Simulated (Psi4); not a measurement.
# C3H9Al (trimethylaluminium (TMA)): r2SCAN/def2-SVP

What is the energy change on altering one bond length of C3H9Al (trimethylaluminium (TMA)) at r2SCAN/def2-SVP? 

The calculation is run with Psi4 1.11.

2 further runs of the same task are left out: 2 that didn't finish.

**1. The molecule**

C3H9Al has 13 atoms, charge 0, and is taken as a singlet. SMILES: `[CH3][Al]([CH3])[CH3]`. The coordinates come from a PBE0-D4/def2-TZVP relaxation.

Bond lengths: C1–Al2 1.959 Å, Al2–C3 1.959 Å, Al2–C4 1.959 Å, C1–H5 1.094 Å, C1–H6 1.097 Å, C1–H7 1.094 Å, C3–H8 1.094 Å, C3–H9 1.094 Å, C3–H10 1.097 Å, C4–H11 1.094 Å, C4–H12 1.097 Å, C4–H13 1.094 Å. Some angles: C1–Al2–C3 120.0°, C1–Al2–C4 119.9°, C3–Al2–C4 120.0°, Al2–C1–H5 112.7°, Al2–C1–H6 109.9°, Al2–C1–H7 112.7°, Al2–C3–H8 112.6°, Al2–C3–H9 112.7°, Al2–C3–H10 109.9°, Al2–C4–H11 112.7°.

**2. Energy and gradient at r2SCAN/def2-SVP**

c3h9al.inp reads:

```
memory 1600 MB

molecule m {
  0 1
  C     -0.494100     1.704120    -0.827550
  Al     0.040170    -0.003580    -0.030910
  C      1.221370    -0.027200     1.531300
  C     -0.686290    -1.680610    -0.735260
  H      0.263360     2.483150    -0.703080
  H     -1.405360     2.074820    -0.341540
  H     -0.723910     1.618210    -1.893400
  H      1.916950     0.816720     1.546080
  H      1.802660    -0.950480     1.607140
  H      0.626840     0.043510     2.450840
  H     -0.909840    -1.626780    -1.804530
  H     -1.631190    -1.919800    -0.231290
  H     -0.020650    -2.532080    -0.567790
  symmetry c1
}

set globals {
  basis                def2-SVP
  puream               true
  e_convergence        1e-09
  d_convergence        1e-08
  scf_type             pk
  dft_radial_points    99
  dft_spherical_points 590
}

result, w = gradient("r2scan", return_wfn=True)
oeprop(w, "MAYER_INDICES", "MULLIKEN_CHARGES", "LOWDIN_CHARGES")
```

On the command line:

```bash
$ psi4 -n 1 c3h9al.inp c3h9al.out
```

c3h9al.out:

```text
[...]
  Running in c1 symmetry.
[...]
  Nuclear repulsion =  151.162172692040230
[...]
  Multiplicity = 1
[...]
  Nalpha       = 20
  Nbeta        = 20
[...]
    Number of basis functions: 105
[...]
   @RKS iter   1:  -361.12600662277487   -1.26968e-01   1.14823e-02 DIIS/ADIIS
[...]
   @RKS iter  11:  -361.90605940301788   -4.03588e-12   6.28534e-10 DIIS
[...]
    Orbital Energies [Eh]
    ---------------------
    Doubly Occupied:
       1A    -55.718724     2A    -10.008933     3A    -10.008923
       4A    -10.008863     5A     -4.034290     6A     -2.581380
       7A     -2.570537     8A     -2.570537     9A     -0.635602
      10A     -0.622134    11A     -0.622111    12A     -0.357717
      13A     -0.357064    14A     -0.357045    15A     -0.347409
      16A     -0.347355    17A     -0.340162    18A     -0.333465
      19A     -0.237952    20A     -0.237948
[...]
  @RKS Final Energy:  -361.90605940301788
   => Energetics <=
    Nuclear Repulsion Energy =            151.1621726920402295
    One-Electron Energy =                -796.8512167332399940
    Two-Electron Energy =                 321.9740554932697023
    DFT Exchange-Correlation Energy =     -38.1910708550878653
    Empirical Dispersion Energy =           0.0000000000000000
    VV10 Nonlocal Energy =                  0.0000000000000000
    Total Energy =                       -361.9060594030178777
[...]
 Multipole Moments:
 ------------------------------------------------------------------------------------
     Multipole            Electronic (a.u.)      Nuclear  (a.u.)        Total (a.u.)
 ------------------------------------------------------------------------------------
 L = 1.  Multiply by 2.5417464519 to convert [e a0] to [Debye]
 Dipole X            :          0.2534016           -0.2690194           -0.0156178
 Dipole Y            :         -0.0226432            0.0240549            0.0014117
 Dipole Z            :         -0.1948990            0.2069712            0.0120723
 Magnitude           :                                                    0.0197901
[...]
  -Total Gradient:
     Atom            X                  Y                   Z
    ------   -----------------  -----------------  -----------------
       1       -0.002197838412     0.005764283360    -0.002370417938
       2       -0.000055198295     0.000007435334     0.000038449852
       3        0.003573838073    -0.000022638988     0.005565743116
       4       -0.002840477131    -0.005612656009    -0.002058083159
       5       -0.003839421244    -0.004841809883    -0.000592176574
       6        0.004888766947    -0.002398348404    -0.002304658427
       7        0.001620456544    -0.000055582805     0.005986565325
       8       -0.004015270160    -0.004676228818    -0.000701359633
       9       -0.003387770758     0.005095748377    -0.001039765919
      10        0.002765792282    -0.000367236574    -0.005215142280
      11        0.001645911042     0.000196695766     0.005978578256
      12        0.005113548305     0.001706696215    -0.002423424214
[...]
  Mulliken Charges: (a.u.)
   Center  Symbol    Alpha    Beta     Spin     Total
       1     C     3.22271  3.22271  0.00000 -0.44542
       2    AL     6.09784  6.09784  0.00000  0.80433
       3     C     3.22271  3.22271  0.00000 -0.44542
       4     C     3.22271  3.22271  0.00000 -0.44541
       5     H     0.47038  0.47038  0.00000  0.05925
       6     H     0.47060  0.47060  0.00000  0.05879
       7     H     0.47037  0.47037  0.00000  0.05926
       8     H     0.47036  0.47036  0.00000  0.05927
       9     H     0.47038  0.47038  0.00000  0.05925
      10     H     0.47060  0.47060  0.00000  0.05880
      11     H     0.47037  0.47037  0.00000  0.05926
[...]
```

Wall time 3 min (1 thread of Intel Xeon Platinum 8259CL at 2.50GHz (Skylake/Cascade Lake), shared host); peak memory 0.71 GiB.

**3. The distorted shape, same level**

job.inp reads:

```
memory 1600 mb

molecule {
  C
  Al 1 r2
  C 2 r3 1 a3
  C 2 r4 3 a4 1 d4
  H 1 r5 2 a5 4 d5
  H 1 r6 5 a6 2 d6
  H 1 r7 5 a7 6 d7
  H 3 r8 2 a8 4 d8
  H 3 r9 8 a9 2 d9
  H 3 r10 9 a10 8 d10
  H 4 r11 2 a11 3 d11
  H 4 r12 11 a12 2 d12
  H 4 r13 11 a13 12 d13

  r2 = 1.958652
  r3 = 1.958645
  a3 = 119.96176
  r4 = 1.958643
  a4 = 120.01177
  d4 = -176.60172
  r5 = 1.093676
  a5 = 112.69544
  d5 = -153.44733
  r6 = 1.097278
  a6 = 106.50626
  d6 = 120.62136
  r7 = 1.093723
  a7 = 108.20285
  d7 = 114.13577
  r8 = 1.093733
  a8 = 112.64418
  d8 = 152.49232
  r9 = 1.093662
  a9 = 108.2057
  d9 = 125.27586
  r10 = 1.9751
  a10 = 106.51538
  d10 = -114.13196
  r11 = 1.093714
  a11 = 112.65883
  d11 = -152.83431
  r12 = 1.097285
  a12 = 106.48366
  d12 = 120.57991
  r13 = 1.093675
  a13 = 108.20526
  d13 = 114.15272
  symmetry c1
}

set {
  basis                def2-SVP
  puream               true
  e_convergence        1e-09
  d_convergence        1e-08
  scf_type             pk
  dft_radial_points    99
  dft_spherical_points 590
}

energy_value, wavefunction = gradient('r2scan', return_wfn=True)
```

On the command line:

```bash
$ psi4 -n 1 job.inp job.out
```

job.out:

```text
[...]
  Running in c1 symmetry.
[...]
  Nuclear repulsion =  148.857055826282391
[...]
  Multiplicity = 1
[...]
  Nalpha       = 20
  Nbeta        = 20
[...]
    Number of basis functions: 105
[...]
   @RKS iter   1:  -360.84672581443021   -3.87410e-02   1.19458e-02 ADIIS/DIIS
[...]
   @RKS iter  12:  -361.78635064459996   -2.96154e-11   9.02136e-09 DIIS
[...]
    Orbital Energies [Eh]
    ---------------------
    Doubly Occupied:
       1A    -55.726343     2A    -10.066735     3A    -10.012726
       4A    -10.012589     5A     -4.041599     6A     -2.588447
       7A     -2.578181     8A     -2.577758     9A     -0.636449
      10A     -0.625282    11A     -0.612235    12A     -0.371394
      13A     -0.360383    14A     -0.357406    15A     -0.350174
      16A     -0.346319    17A     -0.341775    18A     -0.276996
      19A     -0.243306    20A     -0.241993
[...]
  @RKS Final Energy:  -361.78635064459996
   => Energetics <=
    Nuclear Repulsion Energy =            148.8570558262823909
    One-Electron Energy =                -791.9707070735264551
    Two-Electron Energy =                 319.3446157508494707
    DFT Exchange-Correlation Energy =     -38.0173151482053484
    Empirical Dispersion Energy =           0.0000000000000000
    VV10 Nonlocal Energy =                  0.0000000000000000
    Total Energy =                       -361.7863506445999633
[...]
 Multipole Moments:
 ------------------------------------------------------------------------------------
     Multipole            Electronic (a.u.)      Nuclear  (a.u.)        Total (a.u.)
 ------------------------------------------------------------------------------------
 L = 1.  Multiply by 2.5417464519 to convert [e a0] to [Debye]
 Dipole X            :         -1.3589576            1.0263919           -0.3325657
 Dipole Y            :          0.3730259           -0.2386585            0.1343675
 Dipole Z            :         -0.1508624            0.0898380           -0.0610244
 Magnitude           :                                                    0.3638386
[...]
  -Total Gradient:
     Atom            X                  Y                   Z
    ------   -----------------  -----------------  -----------------
       1        0.001703303363     0.000908945222    -0.006914458579
       2       -0.011829993368    -0.001868649303     0.001665712111
       3       -0.041012452870     0.004378100735    -0.000600458160
       4        0.002006799279     0.006406026132     0.002521463471
       5        0.002474275589     0.004756128442     0.003436006330
       6       -0.005323637505     0.000369084382     0.001711750958
       7        0.002590603636    -0.004772669937     0.002590936045
       8       -0.007631539480     0.012443681056     0.001142988230
       9       -0.008179607072     0.005578177254    -0.010792910478
      10        0.065958094188    -0.021749703278     0.009415366149
      11        0.002591032562    -0.004694834812     0.002715171875
      12       -0.005413970668    -0.001132536454    -0.000909428958
[...]
```

Run time: 3.2 min. Hardware: 1 thread of Intel Xeon Platinum 8259CL at 2.50GHz (Skylake/Cascade Lake), shared host; peak memory 0.71 GiB.

**4. Results**

Level: r2SCAN/def2-SVP.

```
                                                          quantity          value
                                         first shape: total energy  -361.90606 Eh
                                        first shape: dipole moment         0.05 D
                                          first shape: HOMO energy       -6.47 eV
                                          first shape: LUMO energy       -0.77 eV
                                        first shape: HOMO–LUMO gap        5.71 eV
                             first shape: largest force on an atom     0.340 eV/Å
                                     distorted shape: total energy  -361.78635 Eh
                                    distorted shape: dipole moment         0.92 D
                                      distorted shape: HOMO energy       -6.58 eV
                                      distorted shape: LUMO energy       -2.76 eV
                                    distorted shape: HOMO–LUMO gap        3.82 eV
                         distorted shape: largest force on an atom     3.604 eV/Å
energy change with the C3–H10 bond stretched from 1.097 to 1.975 Å       3.257 eV
```

One bond (distorted shape) is far stretched, which a spin-restricted single reference describes badly; a broken-symmetry solution may lie lower. With the C3–H10 bond stretched from 1.097 to 1.975 Å the energy rises by 3.26 eV (75 kcal/mol). The first shape isn't relaxed at this level, so the change isn't measured from a minimum. A restricted reference can't describe the breaking bond well at this length. The largest force (first shape) is 0.34 eV/Å: the shape isn't a stationary point for this species at this level. Mulliken charges (first shape) run from -0.45 on C1 to +0.80 on Al2.
